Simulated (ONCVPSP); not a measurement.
# Pseudopotential generation for oxygen: ONCV, LDA (Perdew-Wang 92)

Aim: build the potential from the settings below, then test how well it stands in for the atom: other configurations, scattering, ghost states and the plane-wave cutoff that it needs.

The numbers are computed with ONCVPSP 4.0.1.1 (patched build) (LDA (Perdew-Wang 92), scalar-relativistic, spin-unpolarised reference atom).

## (1) The design

Typed settings, in words:

| Property | Result |
| --- | --- |
| element | oxygen (O, Z = 8) |
| type | optimised norm-conserving Vanderbilt (ONCV) |
| frozen core | [He] |
| valence charge | 6 |
| reference configuration | 2s2 2p3.5 (charge +0.5) |
| partial waves | 2s: rc 0.90 bohr, ncon 5, nbas 10, qcut 9.3 1/bohr, 3 projectors, debl 2.4 Ha; 2p: rc 1.00 bohr, ncon 4, nbas 7, qcut 7.1 1/bohr, 2 projectors, debl 2.1 Ha; d scattering state at 0.07 Ha: rc 0.85 bohr, ncon 3, nbas 7, qcut 9.6 1/bohr, 2 projectors, debl 3.9 Ha |
| local potential | polynomial inside 0.60 bohr (lpopt 5, dvloc0 1 Ha) |
| core correction | Teter function, fcfact 5, rcfact 1.35 |

An earlier all-electron run gives the scale for the radii.

All-electron outer shells of the reference configuration (LDA (PZ), scalar-relativistic, ld1.x):

| shell | level (eV) | outermost node (bohr) | outermost maximum (bohr) |
| --- | --- | --- | --- |
| 1s | -519.61 | – | 0.13 |
| 2s | -31.16 | 0.28 | 0.87 |
| 2p | -16.43 | – | 0.80 |

## (2) Generating the potential

O.dat reads:

```
# ATOM AND REFERENCE CONFIGURATION
# atsym  z   nc   nv     iexc    psfile
  O 8.00    1    2  -001012      upf
#
#   n    l    f
    1    0    2.00
    2    0    2.00
    2    1    3.50
#
# PSEUDOPOTENTIAL AND OPTIMIZATION
# lmax
    2
#
#   l,   rc,      ep,       ncon, nbas, qcut
    0    0.90    0.00    5   10    9.30
    1    1.00    0.00    4    7    7.10
    2    0.85    0.07    3    7    9.60
#
# LOCAL POTENTIAL
# lloc, lpopt,  rc(5),   dvloc0
    4    5    0.60    1.00
#
# VANDERBILT-KLEINMAN-BYLANDER PROJECTORs
# l, nproj, debl
    0    3    2.40
    1    2    2.10
    2    2    3.90
#
# MODEL CORE CHARGE
# icmod, fcfact, rcfact
    3    5.00    1.35
#
# LOG DERIVATIVE ANALYSIS
# epsh1, epsh2, depsh
   -3.00    5.00    0.02
#
# OUTPUT GRID
# rlmax, drl
    6.00    0.01
#
# TEST CONFIGURATIONS
# ncnf
    4
# nvcnf
#   n    l    f
    2
    2    0    2.00
    2    1    4.00
#
    2
    2    0    2.00
    2    1    3.00
#
    2
    2    0    2.00
    2    1    2.00
#
    2
    2    0    1.00
    2    1    5.00
#
```

Launch:

```sh
oncvpsp.x < O.dat > O.out
```

What the program wrote to O.out (without the consistency checks and plot data):

```text
ONCVPSP  (Optimized Norm-Conservinng Vanderbilt PSeudopotential)
scalar-relativistic version 4.0.1.1, modified

#   n    l    f        energy (Ha)
    1    0    2.00    -1.9094627E+01
    2    0    2.00    -1.1450294E+00
    2    1    3.50    -6.0385657E-01

Reference configufation results
  iterations    19
  all-electron total energy (Ha)   -7.42923811D+01

Begin loop to  construct optimized pseudo wave functions
and semi-local pseudopoentials for all angular momenta

   Wellstate for l =  0  n =  4
     eigenvalue =   1.2550
     asymptotic potential =   1.7550
     half-point radius =  3.8350

   Wellstate for l =  0  n =  4
     eigenvalue =   3.6550
     asymptotic potential =   4.1550
     half-point radius =  2.2606

Calculating optimized projector #   1

 for l=   0

    Fraction of norm inside rc  0.375394
    Optimizing pswf for qcut=   9.30 a_B^-1,  ecut=  43.28 Ha
    Residual kinetic energy error=  4.01D-04 Ha

    Energy error per electron        Cutoff
         Ha          eV             Ha
         0.01000     0.27211       27.04
         0.00100     0.02721       38.44
         0.00010     0.00272      116.24
         0.00001     0.00027      339.43

Calculating optimized projector #   2

 for l=   0

    Fraction of norm inside rc  0.049368
    Optimizing pswf for qcut=   9.30 a_B^-1,  ecut=  43.28 Ha
    Residual kinetic energy error=  1.14D-04 Ha

    Energy error per electron        Cutoff
         Ha          eV             Ha
         0.01000     0.27211       19.08
         0.00100     0.02721       32.98
         0.00010     0.00272       44.14
         0.00001     0.00027      192.45

Calculating optimized projector #   3

 for l=   0

    Fraction of norm inside rc  0.058662
    Optimizing pswf for qcut=   9.30 a_B^-1,  ecut=  43.28 Ha
    Residual kinetic energy error=  4.00D-04 Ha

    Energy error per electron        Cutoff
         Ha          eV             Ha
         0.01000     0.27211       25.17
         0.00100     0.02721       37.79
         0.00010     0.00272       80.14
         0.00001     0.00027      232.09

   Wellstate for l =  1  n =  4
     eigenvalue =   1.4961
     asymptotic potential =   1.9961
     half-point radius =  3.7079

Calculating optimized projector #   1

 for l=   1

    Fraction of norm inside rc  0.469098
    Optimizing pswf for qcut=   7.10 a_B^-1,  ecut=  25.21 Ha
    Residual kinetic energy error=  3.26D-02 Ha

    Energy error per electron        Cutoff
         Ha          eV             Ha
         0.01000     0.27211       49.63
         0.00100     0.02721      130.74
         0.00010     0.00272      154.57
         0.00001     0.00027      214.73

Calculating optimized projector #   2

 for l=   1

    Fraction of norm inside rc  0.068915
    Optimizing pswf for qcut=   7.10 a_B^-1,  ecut=  25.21 Ha
    Residual kinetic energy error=  1.48D-02 Ha

    Energy error per electron        Cutoff
         Ha          eV             Ha
         0.01000     0.27211       27.16
         0.00100     0.02721       40.86
         0.00010     0.00272      126.34
         0.00001     0.00027      206.45

   Wellstate for l =  2  n =  3
     eigenvalue =   0.0700
     asymptotic potential =   0.5700
     half-point radius = 14.3574

   Wellstate for l =  2  n =  4
     eigenvalue =   3.9700
     asymptotic potential =   4.4700
     half-point radius =  2.1071

Calculating optimized projector #   1

 for l=   2

    Fraction of norm inside rc  0.000141
    Optimizing pswf for qcut=   9.62 a_B^-1,  ecut=  46.29 Ha
    Residual kinetic energy error=  1.83D-07 Ha

    Energy error per electron        Cutoff
         Ha          eV             Ha
         0.01000     0.27211        0.74
         0.00100     0.02721        2.58
         0.00010     0.00272        8.83
         0.00001     0.00027       20.72

Calculating optimized projector #   2

 for l=   2

    Fraction of norm inside rc  0.063957
    Optimizing pswf for qcut=   9.62 a_B^-1,  ecut=  46.29 Ha
    Residual kinetic energy error=  2.79D-04 Ha

    Energy error per electron        Cutoff
         Ha          eV             Ha
         0.01000     0.27211       22.97
         0.00100     0.02721       38.39
         0.00010     0.00272       52.65
         0.00001     0.00027      112.29

Construct Vanderbilt / Kleinmman-Bylander projectors

B matrix Hermiticity error, ll=   0
   1   2   -1.1479E-04
   1   3   -3.0928E-04
   2   3   -7.0345E-05

  Orthonormal projector coefficients -2.8868E+03  1.5032E+01  1.6255E+00

B matrix Hermiticity error, ll=   1
   1   2   -9.7432E-05

  Orthonormal projector coefficients -2.2288E+01 -3.5630E+00

B matrix Hermiticity error, ll=   2
   1   2    3.2312E-06

  Orthonormal projector coefficients -8.1367E+00 -1.5644E+00

Model core correction analysis
  based on d2Exc/dn_idn_j

d2excae - all-electron derivatives

   -5.466745D-02   -4.929691D-02
   -4.929827D-02   -4.885451D-02

d2excps - pseudofunction derivatives with no core correction

   -5.576504D-02   -5.309419D-02
   -5.309480D-02   -5.270925D-02

rms 2nd derivative error    3.350250E-03

rmatch, rhocmatch    0.3851   10.5561

Teter function model core charge with specified parameters

d2excps - pseudofunction derivatives with core correction

   -5.432046D-02   -5.129986D-02
   -5.130077D-02   -5.041440D-02

rms 2nd derivative error    1.625991E-03

Pseudoatom total energy  -15.529898

Diagnostic tests using Vanderbilt-Kleinman-Bylander pseudopotentials
  1 or more projectors used as specified by nproj input data

   l    rcore       rmatch      e in        delta e   norm test  slope test

   0   0.9004558   0.9277956  -1.1450294  -0.0000184   1.0000510   1.0001396
   0   0.9004558   0.9277956   1.2549706   0.0000137   1.0002151   1.0002151
   0   0.9004558   0.9277956   3.6549706   0.0000128   1.0003333   1.0003333

   1   1.0028271   1.0332751  -0.6038566  -0.0000085   1.0000444   1.0000682
   1   1.0028271   1.0332751   1.4961434  -0.0000040   1.0001772   1.0001772

   2   0.8532584   0.8791652   0.0700000  -0.0001936   1.0000967   1.0000967
   2   0.8532584   0.8791652   3.9700000  -0.0000618   1.0001761   1.0001761

 Testing for bound ghosts
   n   l    E NL Schr. Eq   E Basis Diag.   E Cutoff

       0                    -2575.206845    686.75  WARNING - GHOST(-)
   1   0       -1.145048       -1.109016    686.75

   2   1       -0.603865       -0.571467    220.00

   3   2       -0.014409        1.447726    349.28

 Testing for highly-localized positive-energy ghosts
       l    <radius>/rc     E Basis Diag.   E Cutoff

       0        0.986654      173.035405    686.75  WARNING - GHOST(+)

       0        0.992282      271.834801    686.75  WARNING - GHOST(+)

Test configuration 0

   n   l     f        eae           eps        diff
   1   0  2.0000  -19.09462715
   2   0  2.0000   -1.14502938   -1.14504778   -1.84D-05
   2   1  3.5000   -0.60385657   -0.60386506   -8.49D-06

    Total energies and differences
      AE_ref= -7.42923811D+01  AE_tst= -7.42923811D+01  dif=  0.00D+00
      PS_ref= -1.55298979D+01  PS_tst= -1.55298979D+01  dif=  3.55D-15
      PSP excitation error= -3.55D-15

Test configuration 1

   n   l     f        eae           eps        diff
   1   0  2.0000  -18.77404474
   2   0  2.0000   -0.87292515   -0.87273102    1.94D-04
   2   1  4.0000   -0.33800406   -0.33815841   -1.54D-04

    Total energies and differences
      AE_ref= -7.42923811D+01  AE_tst= -7.45263262D+01  dif= -2.34D-01
      PS_ref= -1.55298979D+01  PS_tst= -1.57639092D+01  dif= -2.34D-01
      PSP excitation error=  6.61D-05

Test configuration 2

   n   l     f        eae           eps        diff
   1   0  2.0000  -19.46682094
   2   0  2.0000   -1.44792827   -1.44802200   -9.37D-05
   2   1  3.0000   -0.90366975   -0.90311192    5.58D-04

    Total energies and differences
      AE_ref= -7.42923811D+01  AE_tst= -7.39168521D+01  dif=  3.76D-01
      PS_ref= -1.55298979D+01  PS_tst= -1.51544667D+01  dif=  3.75D-01
      PSP excitation error=  9.77D-05

Test configuration 3

   n   l     f        eae           eps        diff
   1   0  2.0000  -20.35414580
   2   0  2.0000   -2.13229951   -2.13138643    9.13D-04
   2   1  2.0000   -1.59331328   -1.58913535    4.18D-03

    Total energies and differences
      AE_ref= -7.42923811D+01  AE_tst= -7.26779270D+01  dif=  1.61D+00
      PS_ref= -1.55298979D+01  PS_tst= -1.39175073D+01  dif=  1.61D+00
      PSP excitation error=  2.06D-03

Test configuration 4

   n   l     f        eae           eps        diff
   1   0  2.0000  -18.79640493
   2   0  1.0000   -0.88977606   -0.88869442    1.08D-03
   2   1  5.0000   -0.35267033   -0.35318218   -5.12D-04

    Total energies and differences
      AE_ref= -7.42923811D+01  AE_tst= -7.39903138D+01  dif=  3.02D-01
      PS_ref= -1.55298979D+01  PS_tst= -1.52288609D+01  dif=  3.01D-01
      PSP excitation error=  1.03D-03
```

It took 6.3 s on 1 thread of Neoverse-N1, shared host.

All-electron and pseudo partial waves u(r) = r·R(r), from the program's wave files:

| r (bohr) | 2s AE | 2s PS | 2p AE | 2p PS |
| --- | --- | --- | --- | --- |
| 0.050 | -0.3404 | 0.0421 | 0.0329 | 0.0139 |
| 0.100 | -0.4306 | 0.0877 | 0.1090 | 0.0539 |
| 0.150 | -0.3794 | 0.1389 | 0.2050 | 0.1155 |
| 0.200 | -0.2531 | 0.1968 | 0.3067 | 0.1933 |
| 0.250 | -0.0921 | 0.2621 | 0.4060 | 0.2823 |
| 0.300 | 0.0785 | 0.3354 | 0.4978 | 0.3792 |
| 0.350 | 0.2441 | 0.4154 | 0.5800 | 0.4811 |
| 0.400 | 0.3958 | 0.4996 | 0.6511 | 0.5844 |
| 0.450 | 0.5300 | 0.5840 | 0.7113 | 0.6840 |
| 0.500 | 0.6444 | 0.6655 | 0.7606 | 0.7726 |
| 0.550 | 0.7392 | 0.7422 | 0.7999 | 0.8431 |
| 0.600 | 0.8154 | 0.8116 | 0.8299 | 0.8907 |
| 0.650 | 0.8741 | 0.8701 | 0.8515 | 0.9142 |
| 0.700 | 0.9174 | 0.9153 | 0.8657 | 0.9179 |
| 0.750 | 0.9468 | 0.9462 | 0.8735 | 0.9088 |
| 0.800 | 0.9644 | 0.9643 | 0.8756 | 0.8946 |
| 0.850 | 0.9716 | 0.9716 | 0.8729 | 0.8803 |
| 0.900 | 0.9703 | 0.9702 | 0.8661 | 0.8678 |
| 0.950 | 0.9617 | 0.9617 | 0.8559 | 0.8560 |
| 1.000 | 0.9472 | 0.9471 | 0.8429 | 0.8428 |
| 1.050 | 0.9279 | 0.9278 | 0.8275 | 0.8274 |
| 1.100 | 0.9048 | 0.9047 | 0.8102 | 0.8102 |
| 1.150 | 0.8787 | 0.8787 | 0.7915 | 0.7914 |
| 1.200 | 0.8504 | 0.8503 | 0.7715 | 0.7715 |
| 1.250 | 0.8204 | 0.8204 | 0.7507 | 0.7507 |
| 1.300 | 0.7893 | 0.7893 | 0.7293 | 0.7292 |

Densities times 4π (e/bohr³); a dash where the program caps the true core:

| r (bohr) | pseudo valence | true core | model core |
| --- | --- | --- | --- |
| 0.050 | 1.689 | – | 51.26 |
| 0.150 | 3.788 | – | 40.47 |
| 0.250 | 6.661 | – | 24.97 |
| 0.350 | 9.43 | 17.63 | 11.72 |
| 0.450 | 11.46 | 4.116 | 3.977 |
| 0.550 | 11.87 | 0.9843 | 0.8853 |
| 0.650 | 10.51 | 0.2381 | 0.09864 |
| 0.750 | 8.325 | 0.05849 | 0.001402 |
| 0.850 | 6.368 | 0.01449 | 0.001065 |
| 0.950 | 4.891 | 0.003629 | 0.0003744 |
| 1.050 | 3.736 | 0.0009217 | 2.81e-06 |
| 1.150 | 2.825 | 0.0002348 | 4.928e-05 |
| 1.250 | 2.124 | 6.044e-05 | 6.627e-06 |

## (3) Transferability, from the output's test configurations

The tests as a table, with energies relative to 2s2 2p3.5.

| valence configuration | charge | ΔE all-electron (eV) | error AE − PS (meV) |
| --- | --- | --- | --- |
| 2s2 2p4 | 0 | -6.366 | +1.8 |
| 2s2 2p3 | +1 | 10.219 | +2.7 |
| 2s2 2p2 | +2 | 43.931 | +56 |
| 2s1 2p5 | 0 | 8.220 | +28 |

## (4) Scattering by logarithmic derivatives

Taken from the files of the generation run. The phase is arctan(r·R′/R) of the radial function R, unwrapped, with energies in Ha. A pole is an energy at which the radial function vanishes at the test radius. The pseudo phase is shifted by a multiple of π to meet the all-electron one at the reference energy. Levels narrower than the energy grid can be missing from the poles. The last column is the largest difference on the grid between −0.5 and +0.5 Ha.

| channel | radius (bohr) | reference (Ha) | poles AE | poles PS | window around the reference with phases within 0.05 rad (Ha) | largest difference near zero (rad) |
| --- | --- | --- | --- | --- | --- | --- |
| s | 0.91 | -1.15 | none | none | the whole range | 0.000 |
| p | 1.01 | -0.60 | 2.26 | 2.26 | the whole range | 0.000 |
| d | 0.86 | 0.07 | none | none | the whole range | 0.000 |

Phases (rad) along the scan:

| E (Ha) | s AE | s PS | p AE | p PS |
| --- | --- | --- | --- | --- |
| -2.98 | 0.003 | 0.003 | 0.605 | 0.604 |
| -2.54 | -0.228 | -0.228 | 0.400 | 0.400 |
| -2.10 | -0.453 | -0.453 | 0.120 | 0.120 |
| -1.66 | -0.653 | -0.653 | -0.223 | -0.223 |
| -1.22 | -0.820 | -0.820 | -0.566 | -0.566 |
| -0.78 | -0.955 | -0.955 | -0.847 | -0.847 |
| -0.34 | -1.064 | -1.064 | -1.053 | -1.053 |
| 0.10 | -1.151 | -1.151 | -1.202 | -1.202 |
| 0.54 | -1.222 | -1.222 | -1.313 | -1.313 |
| 0.98 | -1.281 | -1.281 | -1.398 | -1.398 |
| 1.42 | -1.330 | -1.330 | -1.467 | -1.467 |
| 1.86 | -1.373 | -1.373 | -1.524 | -1.524 |
| 2.30 | -1.409 | -1.409 | -1.576 | -1.576 |
| 2.74 | -1.442 | -1.442 | -1.623 | -1.623 |
| 3.18 | -1.471 | -1.471 | -1.667 | -1.668 |
| 3.62 | -1.497 | -1.497 | -1.713 | -1.713 |
| 4.06 | -1.521 | -1.521 | -1.760 | -1.761 |
| 4.50 | -1.544 | -1.544 | -1.812 | -1.813 |
| 4.94 | -1.565 | -1.565 | -1.871 | -1.873 |

## (5) Convergence and ghost test

From the same output: the cutoffs (Ha) at which the residual kinetic energy of the hardest occupied pseudo-wave falls to 1 and 0.1 mHa per electron are 131 Ha and 155 Ha.

The program's own ghost test: GHOST(-) flagged for s at -70074.9 eV; GHOST(+) flagged for s at 4708.5 eV, s at 7397.0 eV.

Cutoff (Ha) at which the first wave of each channel reaches a given error (Ha per electron):

| error | s | p | d |
| --- | --- | --- | --- |
| 1.0e-02 | 27.0 | 49.6 | 0.7 |
| 3.2e-03 | 33.1 | 109.8 | 1.3 |
| 1.0e-03 | 38.4 | 130.7 | 2.6 |
| 3.2e-04 | 45.0 | 143.8 | 4.9 |
| 1.0e-04 | 116.2 | 154.6 | 8.8 |
| 3.2e-05 | 289.7 | 185.4 | 14.0 |
| 1.0e-05 | 339.4 | 214.7 | 20.7 |

## (6) Summary of results

| quantity | value |
| --- | --- |
| cutoffs for 1 and 0.1 mHa per electron, occupied waves | 131 Ha and 155 Ha |
| bound ghosts | s at -70074.95 eV |
| GHOST(+) flags | s at 4709 eV, s at 7397 eV |
| largest test error (AE − PS) | +56 meV, for 2s2 2p2 |
| largest phase difference near zero energy, channels read | 0.000 rad |
| rms error of d²Exc/dn², without and with the model core | 3.35 and 1.63 mHa |

**Reading.** A bound ghost (s) makes it unfit for use: electrons can fall into a state that the atom doesn't have. By total energies transferability is fair: the largest error is 56 meV on 43.9 eV, for 2s2 2p2. By its cutoff, 131 Ha for the looser tolerance, it is very hard. At the looser tolerance the 2p wave is the slowest; 2s needs 38 Ha. Near zero energy the phases of the channels with partial waves agree within 0.001 rad. The program also flags highly localised states, GHOST(+) (s). These are tests on the free atom; a crystal test is still owed.
